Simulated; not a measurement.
# K4Ru: a trial structure relaxed

The task: take a trial cell of K4Ru to zero force and stress.

Computed with an electronic-structure code (DFT PBE, scalar-relativistic, plane waves, PAW, unless a step's input says otherwise).

### Step 1. The structure to begin with

It takes space group Pm-3m (No. 221, cubic). Conventional cell: a = 5.588 Å, b = 5.588 Å, c = 5.588 Å, α = 90.00°, β = 90.00°, γ = 90.00°. K (site symmetry 4/mmm) has 2 Ru at 2.79 Å as nearest neighbours. Around K (site symmetry m-3m) lie 12 K at 3.95 Å. Around Ru (site symmetry m-3m) lie 6 K at 2.79 Å.

Coordinates:

```
CELL_PARAMETERS angstrom
5.58811 0.00000 0.00000
0.00000 5.58811 0.00000
0.00000 0.00000 5.58811
ATOMIC_POSITIONS crystal
K 0.00000 0.50000 0.50000
K 0.50000 0.00000 0.50000
K 0.50000 0.50000 0.00000
K 0.00000 0.00000 0.00000
Ru 0.50000 0.50000 0.50000
```

A structure generator made this guess: random cell by space group and Wyckoff sites (Pm-3m, No. 221). Lengths come from tabulated atomic sizes and are only a guess.

### Step 2. Probe: one point on a coarse mesh

input.yaml

```yaml
crystal:
  lattice:
    - [5.58811391, 0.0, 0.0]
    - [0.0, 5.58811391, 0.0]
    - [0.0, 0.0, 5.58811391]
  atoms:
    - { symbol: K, position: [0.0, 0.5, 0.5] }
    - { symbol: K, position: [0.5, 0.0, 0.5] }
    - { symbol: K, position: [0.5, 0.5, 0.0] }
    - { symbol: K, position: [0.0, 0.0, 0.0] }
    - { symbol: Ru, position: [0.5, 0.5, 0.5] }
basis:
  ecutwfc: 420
kpoints:
  mp_grid: { grid: [4, 4, 4] }
hamiltonian:
  xc: pbe
scf:
  occupations: { method: gaussian, width: 0.1 }
  lower_state_search: "off"
output:
  forces: true
  stress: true
  eigenvalues: true
```

Run with:

```console
$ dft run input.yaml --threads 1 --pin off --max-ram 2048MiB --backend cpu --events-out ev --progress --plain --runs-dir out
```

The log of the run, cut to the lines that bear on the results:

```text
[...]
SCF converged after 8 iterations
Free energy (F): -12024.353397 eV
[...]
E sigma→0 (E₀):  -12024.334797 eV
Entropy (-TS):   -0.037201 eV (-7.440 meV/atom)
Fermi energy:    6.067202 eV
[...]
--- Forces (eV/Å), atoms counted from 1 ---
  atom   1  K      0.00000000     0.00000000    -0.00000000
  atom   2  K      0.00000000    -0.00000000    -0.00000000
  atom   3  K      0.00000000    -0.00000000     0.00000000
  atom   4  K     -0.00000000     0.00000000    -0.00000000
  atom   5  Ru     0.00000000     0.00000000     0.00000000
[...]
--- Stress (GPa, compression-positive) ---
        4.904251       0.000000       0.000000
        0.000000       4.904251      -0.000000
        0.000000      -0.000000       4.904251
  P = ⅓ Tr σ = 4.9043 GPa (49.043 kbar)
--- Band table (eV; the first three rows and the last of 10) ---
[...]
```

It took 3.4 s on 1 thread of Arm Neoverse V1, shared host; peak memory 0.38 GiB.

From the probe: pressure 4.9 GPa, largest force 0.00 eV/Å, gap on this mesh none (metal). A guess like this is first relaxed loosely on the coarse mesh.

### Step 3. Rough relaxation on the coarse mesh

input.yaml, as its differences from that of step 2:

```diff
@@ -24 +24,6 @@
   eigenvalues: true
+relax:
+  adjacent_minimum: "off"
+  f_tol: 0.04
+  max_steps: 70
+  cell: { stress_tol: 0.4 }
```

Run with:

```console
$ dft run input.yaml --threads 1 --pin off --max-ram 2048MiB --backend cpu --events-out ev --progress --plain --runs-dir out
```

The log of the run:

```text
Warning: RAYON_NUM_THREADS=1 ignored (pool sized by the plan → 1); use --threads N
Engine: dft, aarch64-unknown-linux-gnu
Pseudopotentials: kind: paw
Pseudopotential: K, paw, valence charge 9, recommended cutoff 420 eV (normal), K.paw
Pseudopotential: Ru, paw, valence charge 16, recommended cutoff 420 eV (normal), Ru.paw
Functional definition: PBE
  parameter kappa = 0.804
  parameter beta = 0.06672455060314922
  exchange = pbe_x(kappa = kappa, mu = beta*pi^2/3)
  correlation = pbe_c(beta = beta)
Crystal: 5 atoms, lattice volume = 174.500 Å³
Basis set: ecut = 420 eV, 3407 PW (Γ), exchange–correlation on 80×80×80 points (8 copies of the dense FFT grid, shifted against one another)
Bands: 32, of which v1, the nominal top of the filled ones, is band 26 counted from 1 (25 counted from 0)
Symmetry: 48 space group operations
Space group: Pm-3m (ITA 221), of the structure as read, at distance tolerance 5.6e-5 Å
k-points: 10 of 64
Non-local potential: K, projectors of the file, l = 0: 3, l = 1: 2, l = 2: 2
Non-local potential: Ru, projectors of the file, l = 0: 3, l = 1: 2, l = 2: 2, l = 3: 1
PAW form: soft (Blöchl's): semilocal exchange-correlation on the pseudo side does not see the compensation charge
PAW one-centre angular grid: K, 110 points (default); XC on 64 Gauss nodes
PAW one-centre angular grid: Ru, 590 points (default); XC on 64 Gauss nodes
Initial density: superposition of atomic densities (neutral atoms: chi_scale 0, normalization atom), corrected by the library's trained network
Initial wavefunctions: pseudopotential atomic-orbital guess
Functional: x = pbe(κ = 0.804, μ = 0.2195149727645171), c = pbe(β = 0.06672455060314922)
SCF iter   1: F=—  HF=-12024.354324 eV  |F-HF|=—  |Δ(HF+E_count)|=         —  Δρ=2.97e-3  dr2=3.44e-2  ethr=1.77e-3  ⟨swp⟩=7.3  Hψ=1353  notcnv=0
preconditioner: auto → Kerker (q_TF=auto, 2.230 Å⁻¹)  [metal: Δε(μ)=0.037 eV  Ē_g=11.807 eV  σ=0.100 eV  W_gap=0.20  n_scr=26 (ndim 8)  ℏωp=16.9 eV  f_vac=0.000  D(μ)=7.36/eV (n_scr^D=80)]
SCF iter   2: F=—  HF=-12024.354703 eV  |F-HF|=—  |Δ(HF+E_count)|=   3.79e-4  Δρ=1.96e-3  dr2=1.79e-2  ethr=6.62e-5  ⟨swp⟩=1.2  Hψ=403  notcnv=0
SCF iter   3: F=—  HF=-12024.353380 eV  |F-HF|=—  |Δ(HF+E_count)|=   1.32e-3  Δρ=8.59e-4  dr2=1.99e-3  ethr=3.45e-5  ⟨swp⟩=2.0  Hψ=332  notcnv=0
SCF iter   4: F=—  HF=-12024.353329 eV  |F-HF|=—  |Δ(HF+E_count)|=   5.10e-5  Δρ=2.55e-4  dr2=1.84e-4  ethr=3.82e-6  ⟨swp⟩=1.0  Hψ=313  notcnv=0
SCF iter   5: F=—  HF=-12024.353336 eV  |F-HF|=—  |Δ(HF+E_count)|=   7.03e-6  Δρ=6.79e-5  dr2=1.80e-5  ethr=3.53e-7  ⟨swp⟩=1.8  Hψ=321  notcnv=0
SCF iter   6: F=—  HF=-12024.353397 eV  |F-HF|=—  |Δ(HF+E_count)|=   6.16e-5  Δρ=1.16e-5  dr2=1.08e-6  ethr=3.46e-8  ⟨swp⟩=2.0  Hψ=359  notcnv=0
SCF iter   7: F=—  HF=-12024.353397 eV  |F-HF|=—  |Δ(HF+E_count)|=   2.28e-7  Δρ=5.71e-6  dr2=2.45e-7  ethr=2.09e-9  ⟨swp⟩=2.4  Hψ=435  notcnv=0
SCF iter   8: F=-12024.353397 eV  HF=-12024.353397 eV  |F-HF|=2.25e-8  |Δ(HF+E_count)|=   7.82e-8  Δρ=3.13e-6  dr2=3.95e-8  ethr=1.92e-10  ⟨swp⟩=7.2  Hψ=1106  notcnv=0
SCF 1 converged in 8 iterations: F = -12024.353397 eV  dr2 = 3.95e-8
relax step   1: F+E_penalty+E_count = -12024.35339708 eV  Δ(F+E_penalty+E_count) = +0.000e0 eV  max|allowed force component| = 4.339e-29 eV/Å  Δτ_max = 0.0000 Å  P = +4.904 GPa  Ω = 174.500 Å³  (8 SCF iters, dr2 threshold 1.00e-7 eV, accepted)
Crystal: 5 atoms, lattice volume = 197.164 Å³
Basis set: ecut = 420 eV, 3887 PW (Γ), exchange–correlation on 80×80×80 points (8 copies of the dense FFT grid, shifted against one another)
Initial density: handed on by an earlier stage of this run
Initial wavefunctions: those handed on with the density
iter 1 solved again at ethr=2.10e-4 eV; its pass at ethr=3.10e-3 eV (dr2=1.09e-1 eV) is discarded
SCF iter   1: F=—  HF=-12024.877192 eV  |F-HF|=—  |Δ(HF+E_count)|=         —  Δρ=5.74e-3  dr2=1.30e-1  ethr=2.10e-4  ⟨swp⟩=1.4  Hψ=1558  notcnv=0
eigensolver tolerance schedule calibrated: the retry pair's looser diagonalisation under-reported the residual by θ = 0.16 (0.14/decade); ethr = c·dr2/N_el runs at the constant in force after the calibration composes with the one it found (an armed cap, an earlier calibration), c = 5.3e-2
preconditioner: auto → Kerker (q_TF=auto, 2.185 Å⁻¹)  [metal: Δε(μ)=0.025 eV  Ē_g=2.268 eV  σ=0.100 eV  W_gap=0.14  n_scr=32 (ndim 8)  ℏωp=9.2 eV  f_vac=0.000  D(μ)=8.25/eV (n_scr^D=80)]
SCF iter   2: F=—  HF=-12024.870470 eV  |F-HF|=—  |Δ(HF+E_count)|=   6.72e-3  Δρ=2.71e-3  dr2=2.40e-2  ethr=1.33e-4  ⟨swp⟩=1.1  Hψ=321  notcnv=0
SCF iter   3: F=—  HF=-12024.869084 eV  |F-HF|=—  |Δ(HF+E_count)|=   1.39e-3  Δρ=5.22e-4  dr2=1.23e-3  ethr=2.45e-5  ⟨swp⟩=2.0  Hψ=365  notcnv=0
SCF iter   4: F=—  HF=-12024.869033 eV  |F-HF|=—  |Δ(HF+E_count)|=   5.11e-5  Δρ=1.92e-4  dr2=2.18e-4  ethr=1.26e-6  ⟨swp⟩=2.2  Hψ=424  notcnv=0
SCF iter   5: F=—  HF=-12024.868946 eV  |F-HF|=—  |Δ(HF+E_count)|=   8.66e-5  Δρ=1.19e-4  dr2=5.68e-5  ethr=2.23e-7  ⟨swp⟩=2.7  Hψ=575  notcnv=0
SCF iter   6: F=—  HF=-12024.868943 eV  |F-HF|=—  |Δ(HF+E_count)|=   3.44e-6  Δρ=3.07e-5  dr2=3.83e-6  ethr=5.82e-8  ⟨swp⟩=1.9  Hψ=340  notcnv=0
SCF iter   7: F=—  HF=-12024.868942 eV  |F-HF|=—  |Δ(HF+E_count)|=   4.85e-7  Δρ=1.26e-5  dr2=7.36e-7  ethr=5.12e-10  ⟨swp⟩=6.2  Hψ=1417  notcnv=0
SCF iter   8: F=-12024.868942 eV  HF=-12024.868942 eV  |F-HF|=1.58e-7  |Δ(HF+E_count)|=   2.49e-8  Δρ=6.84e-6  dr2=1.96e-7  ethr=5.12e-10  ⟨swp⟩=3.7  Hψ=894  notcnv=0
SCF 2 converged in 8 iterations: F = -12024.868942 eV  dr2 = 1.96e-7
relax step   2: F+E_penalty+E_count = -12024.86894222 eV  Δ(F+E_penalty+E_count) = -5.155e-1 eV  max|allowed force component| = 1.265e-29 eV/Å  Δτ_max = 0.0000 Å  P = +2.598 GPa  Ω = 197.164 Å³  energy of the carried Pulay correction = -8.028e-4 eV  (8 SCF iters, dr2 threshold 5.00e-7 eV, accepted)
Crystal: 5 atoms, lattice volume = 226.165 Å³
Basis set: ecut = 420 eV, 4385 PW (Γ), exchange–correlation on 80×80×80 points (8 copies of the dense FFT grid, shifted against one another)
iter 1 solved again at ethr=8.16e-4 eV; its pass at ethr=3.10e-3 eV (dr2=4.24e-1 eV) is discarded
SCF iter   1: F=—  HF=-12025.193382 eV  |F-HF|=—  |Δ(HF+E_count)|=         —  Δρ=9.45e-3  dr2=4.71e-1  ethr=8.16e-4  ⟨swp⟩=1.0  Hψ=1571  notcnv=0
eigensolver tolerance schedule calibrated: the retry pair's looser diagonalisation under-reported the residual by θ = 0.10 (0.17/decade); ethr = c·dr2/N_el runs at the constant in force after the calibration composes with the one it found (an armed cap, an earlier calibration), c = 3.5e-2
preconditioner: auto → Kerker (q_TF=auto, 2.135 Å⁻¹)  [metal: Δε(μ)=0.016 eV  Ē_g=2.107 eV  σ=0.100 eV  W_gap=0.09  n_scr=32 (ndim 8)  ℏωp=8.6 eV  f_vac=0.000  D(μ)=8.55/eV (n_scr^D=80)]
SCF iter   2: F=—  HF=-12025.168023 eV  |F-HF|=—  |Δ(HF+E_count)|=   2.54e-2  Δρ=3.38e-3  dr2=5.34e-2  ethr=3.12e-4  ⟨swp⟩=1.9  Hψ=341  notcnv=0
SCF iter   3: F=—  HF=-12025.165609 eV  |F-HF|=—  |Δ(HF+E_count)|=   2.41e-3  Δρ=1.10e-3  dr2=5.00e-3  ethr=3.55e-5  ⟨swp⟩=2.0  Hψ=366  notcnv=0
SCF iter   4: F=—  HF=-12025.165497 eV  |F-HF|=—  |Δ(HF+E_count)|=   1.12e-4  Δρ=6.51e-4  dr2=1.91e-3  ethr=3.32e-6  ⟨swp⟩=2.0  Hψ=363  notcnv=0
SCF iter   5: F=—  HF=-12025.165337 eV  |F-HF|=—  |Δ(HF+E_count)|=   1.59e-4  Δρ=1.87e-4  dr2=2.33e-4  ethr=1.27e-6  ⟨swp⟩=2.0  Hψ=366  notcnv=0
SCF iter   6: F=—  HF=-12025.164952 eV  |F-HF|=—  |Δ(HF+E_count)|=   3.85e-4  Δρ=2.31e-4  dr2=3.27e-4  ethr=1.55e-7  ⟨swp⟩=2.0  Hψ=385  notcnv=0
SCF iter   7: F=—  HF=-12025.164934 eV  |F-HF|=—  |Δ(HF+E_count)|=   1.83e-5  Δρ=3.37e-5  dr2=8.64e-6  ethr=1.55e-7  ⟨swp⟩=1.9  Hψ=350  notcnv=0
SCF iter   8: F=—  HF=-12025.164933 eV  |F-HF|=—  |Δ(HF+E_count)|=   1.39e-6  Δρ=1.79e-5  dr2=1.65e-6  ethr=5.73e-9  ⟨swp⟩=2.1  Hψ=419  notcnv=0
SCF iter   9: F=-12025.164932 eV  HF=-12025.164932 eV  |F-HF|=1.53e-7  |Δ(HF+E_count)|=   2.55e-7  Δρ=6.06e-6  dr2=1.89e-7  ethr=3.32e-10  ⟨swp⟩=5.6  Hψ=1196  notcnv=0
SCF 3 converged in 9 iterations: F = -12025.164932 eV  dr2 = 1.89e-7
relax step   3: F+E_penalty+E_count = -12025.16493219 eV  Δ(F+E_penalty+E_count) = -2.960e-1 eV  max|allowed force component| = 1.068e-28 eV/Å  Δτ_max = 0.0000 Å  P = +0.822 GPa  Ω = 226.165 Å³  energy of the carried Pulay correction = -1.699e-3 eV  (9 SCF iters, dr2 threshold 5.00e-7 eV, accepted)
Crystal: 5 atoms, lattice volume = 242.644 Å³
Basis set: ecut = 420 eV, 4729 PW (Γ), exchange–correlation on 80×80×80 points (8 copies of the dense FFT grid, shifted against one another)
iter 1 solved again at ethr=4.41e-4 eV; its pass at ethr=3.10e-3 eV (dr2=2.29e-1 eV) is discarded
SCF iter   1: F=—  HF=-12025.223307 eV  |F-HF|=—  |Δ(HF+E_count)|=         —  Δρ=6.39e-3  dr2=2.46e-1  ethr=4.41e-4  ⟨swp⟩=1.0  Hψ=1513  notcnv=0
preconditioner: auto → Kerker (q_TF=auto, 2.111 Å⁻¹)  [metal: Δε(μ)=0.017 eV  Ē_g=1.961 eV  σ=0.100 eV  W_gap=0.10  n_scr=32 (ndim 8)  ℏωp=8.3 eV  f_vac=0.000  D(μ)=9.44/eV (n_scr^D=80)]
SCF iter   2: F=—  HF=-12025.213005 eV  |F-HF|=—  |Δ(HF+E_count)|=   1.03e-2  Δρ=2.71e-3  dr2=4.43e-2  ethr=4.41e-4  ⟨swp⟩=1.0  Hψ=320  notcnv=0
SCF iter   3: F=—  HF=-12025.211066 eV  |F-HF|=—  |Δ(HF+E_count)|=   1.94e-3  Δρ=5.84e-4  dr2=1.24e-3  ethr=8.52e-5  ⟨swp⟩=1.9  Hψ=336  notcnv=0
SCF iter   4: F=—  HF=-12025.211095 eV  |F-HF|=—  |Δ(HF+E_count)|=   2.84e-5  Δρ=1.72e-4  dr2=2.03e-4  ethr=2.39e-6  ⟨swp⟩=1.4  Hψ=325  notcnv=0
SCF iter   5: F=—  HF=-12025.210696 eV  |F-HF|=—  |Δ(HF+E_count)|=   3.99e-4  Δρ=1.14e-4  dr2=1.10e-4  ethr=3.90e-7  ⟨swp⟩=2.0  Hψ=378  notcnv=0
SCF iter   6: F=—  HF=-12025.210690 eV  |F-HF|=—  |Δ(HF+E_count)|=   6.21e-6  Δρ=4.68e-5  dr2=1.62e-5  ethr=2.11e-7  ⟨swp⟩=1.0  Hψ=320  notcnv=0
SCF iter   7: F=—  HF=-12025.210689 eV  |F-HF|=—  |Δ(HF+E_count)|=   9.76e-7  Δρ=2.38e-5  dr2=3.88e-6  ethr=3.11e-8  ⟨swp⟩=1.9  Hψ=339  notcnv=0
SCF iter   8: F=—  HF=-12025.210688 eV  |F-HF|=—  |Δ(HF+E_count)|=   1.33e-7  Δρ=8.54e-6  dr2=5.01e-7  ethr=7.47e-9  ⟨swp⟩=1.0  Hψ=320  notcnv=0
SCF iter   9: F=-12025.210688 eV  HF=-12025.210688 eV  |F-HF|=1.73e-10  |Δ(HF+E_count)|=   1.95e-8  Δρ=6.31e-7  dr2=2.54e-9  ethr=9.62e-10  ⟨swp⟩=4.1  Hψ=969  notcnv=0
SCF 4 converged in 9 iterations: F = -12025.210688 eV  dr2 = 2.54e-9
relax step   4: F+E_penalty+E_count = -12025.21068841 eV  Δ(F+E_penalty+E_count) = -4.576e-2 eV  max|allowed force component| = 2.481e-29 eV/Å  Δτ_max = 0.0000 Å  P = +0.097 GPa  Ω = 242.644 Å³  energy of the carried Pulay correction = -2.153e-3 eV  (9 SCF iters, dr2 threshold 5.00e-7 eV, accepted)
Basis set: ecut = 420 eV, 4729 PW (Γ), exchange–correlation on 90×90×90 points (8 copies of the dense FFT grid, shifted against one another)
Initial wavefunctions: pseudopotential atomic-orbital guess (no wavefunctions were taken with the density)
iter 1 solved again at ethr=4.59e-6 eV; its pass at ethr=3.10e-3 eV (dr2=2.38e-3 eV) is discarded
SCF iter   1: F=—  HF=-12025.229156 eV  |F-HF|=—  |Δ(HF+E_count)|=         —  Δρ=8.52e-4  dr2=6.44e-4  ethr=4.59e-6  ⟨swp⟩=2.4  Hψ=2001  notcnv=0
preconditioner: auto → Kerker (q_TF=auto, 2.111 Å⁻¹)  [metal: Δε(μ)=0.006 eV  Ē_g=1.923 eV  σ=0.100 eV  W_gap=0.03  n_scr=32 (ndim 8)  ℏωp=8.3 eV  f_vac=0.000  D(μ)=9.68/eV (n_scr^D=80)]
SCF iter   2: F=—  HF=-12025.234126 eV  |F-HF|=—  |Δ(HF+E_count)|=   4.97e-3  Δρ=3.86e-4  dr2=4.29e-5  ethr=1.24e-6  ⟨swp⟩=2.0  Hψ=356  notcnv=0
SCF iter   3: F=—  HF=-12025.235560 eV  |F-HF|=—  |Δ(HF+E_count)|=   1.43e-3  Δρ=1.61e-4  dr2=2.79e-5  ethr=8.25e-8  ⟨swp⟩=2.0  Hψ=373  notcnv=0
SCF iter   4: F=—  HF=-12025.235797 eV  |F-HF|=—  |Δ(HF+E_count)|=   2.37e-4  Δρ=2.24e-5  dr2=8.75e-7  ethr=5.37e-8  ⟨swp⟩=2.0  Hψ=373  notcnv=0
SCF iter   5: F=—  HF=-12025.235718 eV  |F-HF|=—  |Δ(HF+E_count)|=   7.93e-5  Δρ=4.02e-6  dr2=2.62e-8  ethr=1.68e-9  ⟨swp⟩=2.0  Hψ=586  notcnv=0
SCF iter   6: F=—  HF=-12025.235718 eV  |F-HF|=—  |Δ(HF+E_count)|=   3.84e-8  Δρ=1.64e-6  dr2=2.12e-8  ethr=6.15e-12  ⟨swp⟩=5.9  Hψ=1318  notcnv=0
SCF iter   7: F=-12025.235718 eV  HF=-12025.235718 eV  |F-HF|=5.88e-10  |Δ(HF+E_count)|=   1.05e-9  Δρ=3.47e-7  dr2=1.13e-9  ethr=6.15e-12  ⟨swp⟩=2.9  Hψ=985  notcnv=0
SCF 5 converged in 7 iterations: F = -12025.235718 eV  dr2 = 1.13e-9
relax step   5: F+E_penalty+E_count = -12025.23571794 eV  Δ(F+E_penalty+E_count) = -2.503e-2 eV  max|allowed force component| = 1.239e-29 eV/Å  Δτ_max = 0.0000 Å  P = +0.329 GPa  Ω = 242.644 Å³  stress off target by 3.29e-1 GPa  SCF on the basis re-selected at this cell (its energy is not comparable with the rows above)  (7 SCF iters)
basis re-selected at this cell: Δ(F+E_penalty+E_count) = -2.503e-2 eV, ΔP = +0.233 GPa vs the last step (what re-selecting the basis moved, of the pressure what is left beyond the Pulay correction that the steps carried, after the strain that the cell walked since its last selection, with what the two solves' SCF thresholds leave and, on support functions, any second-order correction that the steps lacked; it is no measure of the basis error at this ecutwfc). The dense FFT grid was sized anew with the basis: this SCF ran on 45×45×45 points, the steps before it on 40×40×40, so part of this shift can come from that change (see relax.cell in the input reference). This SCF's stress stands 3.29e-1 GPa from its target on what of the cell is left free (relax.cell.stress_tol is 4.00e-1 GPa) and its largest allowed force component is 1.24e-29 eV/Å (relax.f_tol is 4.00e-2 eV/Å): within both
SCF converged after 7 iterations
Free energy (F): -12025.235718 eV
Harris-Foulkes:  -12025.235718 eV  (|F-HF|=5.88e-10)
Internal energy: -12025.187384 eV  (E = F + TS)
E sigma→0 (E₀):  -12025.211551 eV
Entropy (-TS):   -0.048334 eV (-9.667 meV/atom)
Fermi energy:    3.529029 eV
--- Per-component energies (eV) ---
  E_band       = -814.910389
  E_kinetic    = 1533.113628
  E_local      = -5939.386601  (includes V_loc(G=0)·N_el)
  E_nonlocal   = 402.270545
  E_hartree    = 2211.255281
  E_xc         = -725.493067
  E_vxc        = -890.965755  (∫ρ·V_xc dr)
  E_paw        = -6591.458286  (= ΣΔE_a)
  E_vpaw       = -342.452054  (= ΣTr[D̂ρ^β])
  E_aug_tail   = -0.000190  (compensation charges beyond the density's cutoff)
  E_ewald      = -2915.488695
  E_smearing   = -0.048334  (= −TS)
  E_closure    = 0.000000  (closes the sum)
  Σ components = -12025.235718   (vs F -12025.235718, Δ=0.00e0)
--- Forces (eV/Å), atoms counted from 1 ---
  atom   1  K      0.00000000    -0.00000000    -0.00000000
  atom   2  K      0.00000000     0.00000000    -0.00000000
  atom   3  K      0.00000000    -0.00000000     0.00000000
  atom   4  K      0.00000000    -0.00000000     0.00000000
  atom   5  Ru     0.00000000     0.00000000     0.00000000
  max |Σ_I F_I| component: 4.33e-29 eV/Å
--- Stress (GPa, compression-positive) ---
        0.329354       0.000000       0.000000
        0.000000       0.329354      -0.000000
        0.000000      -0.000000       0.329354
  P = ⅓ Tr σ = 0.3294 GPa (3.294 kbar)
--- Band table (eV; the first three rows and the last of 10) ---
  k-point 0: bands = ["-67.1354", "-37.2187", "-37.2187", "-37.2187", "-28.8371", "-27.4366", "-27.4267", "-27.4267", "-12.3191", "-12.3191", "-12.3191", "-11.0122", "-11.0122", "-11.0122", "-10.9771", "-10.9771", "-10.9771", "-10.8812", "-10.8812", "-10.8812", "1.1336", "3.1006", "3.1006", "3.1290", "3.1290", "3.1290", "3.9107", "4.9339", "4.9339", "5.4285", "5.4285", "5.4285"]
  k-point 1: bands = ["-67.1354", "-37.2187", "-37.2187", "-37.2187", "-28.8371", "-27.4352", "-27.4276", "-27.4267", "-12.3192", "-12.3188", "-12.3188", "-11.0061", "-11.0061", "-11.0058", "-10.9798", "-10.9798", "-10.9779", "-10.9009", "-10.8854", "-10.8854", "1.4138", "3.1008", "3.1196", "3.1417", "3.1638", "3.1638", "3.6179", "4.6118", "5.1034", "5.4926", "5.4926", "6.3371"]
  k-point 2: bands = ["-67.1354", "-37.2188", "-37.2187", "-37.2187", "-28.8370", "-27.4333", "-27.4289", "-27.4267", "-12.3193", "-12.3184", "-12.3184", "-10.9972", "-10.9972", "-10.9957", "-10.9852", "-10.9852", "-10.9787", "-10.9243", "-10.8898", "-10.8898", "1.9509", "2.5470", "3.1376", "3.1545", "3.1994", "3.1994", "3.5296", "4.8646", "5.3284", "5.5880", "5.5880", "6.3538"]
  k-point 9: bands = ["-67.1354", "-37.2188", "-37.2188", "-37.2188", "-28.8370", "-27.4289", "-27.4289", "-27.4289", "-12.3209", "-12.3209", "-12.3209", "-11.0267", "-11.0267", "-11.0267", "-11.0103", "-10.9454", "-10.9454", "-10.9454", "-10.8801", "-10.8801", "3.2140", "3.2140", "3.2140", "3.4997", "3.5950", "3.5950", "4.1131", "4.1131", "4.1131", "4.1703", "5.0223", "5.0223"]
--- Relaxed structure (4 steps of the walk, 4 accepted, 1 SCFs on fresh bases) ---
  F+E_penalty+E_count = -12025.23571794 eV   max|allowed force component| = 1.239e-29 eV/Å   (the final SCF, on the basis selected at the relaxed cell)
  cell:  # Å, volume = 242.6441 Å³
    - [6.237203182870629, 1.9620411308444965e-33, -1.0271626370065257e-33]
    - [-1.143520904479921e-33, 6.237203182870629, 0.0]
    - [-1.5407439555097885e-33, 0.0, 6.237203182870631]
  atoms:
    - { symbol: K, position: [1.4934728532714362e-35, 0.5, 0.5] }
    - { symbol: K, position: [0.5, -1.1344649559249106e-35, 0.5] }
    - { symbol: K, position: [0.5, 0.5, -7.180157955196411e-38] }
    - { symbol: K, position: [-5.399478777033049e-35, 5.8877295177345553e-36, 2.8002615999148324e-36] }
    - { symbol: Ru, position: [0.5, 0.5, 0.5] }
```

Wall time 22 s (1 thread of Arm Neoverse V1, shared host); peak memory 0.45 GiB.

Relaxation path:

```
step  energy from step 1 (eV/cell)  largest force component (eV/Å)  pressure (GPa)  volume (Å³)
   1                        0.0000                          0.0000            4.90       174.50
   2                       -0.5155                          0.0000            2.60       197.16
   3                       -0.8115                          0.0000            0.82       226.16
   4                       -0.8573                          0.0000            0.10       242.64
   5                       -0.8823                          0.0000            0.33       242.64
```

Step 1 is the start. Step 5 repeats the geometry before it on a plane-wave basis chosen anew for that cell, so its energy need not be comparable with the rows above.

|  | before | after | change |
| --- | --- | --- | --- |
| a (Å) | 5.588 | 6.237 | +11.6 % |
| b (Å) | 5.588 | 6.237 | +11.6 % |
| c (Å) | 5.588 | 6.237 | +11.6 % |
| volume (Å³/atom) | 34.90 | 48.53 | +39.1 % |
| shortest distance (Å) | 2.794 | 3.119 | +11.6 % |
| space group (0.01 Å) | Pm-3m | Pm-3m | same |

The run keeps the 48 symmetry operations of the start, so it could not have lowered the symmetry.

(Continued in part 2 of 4.)
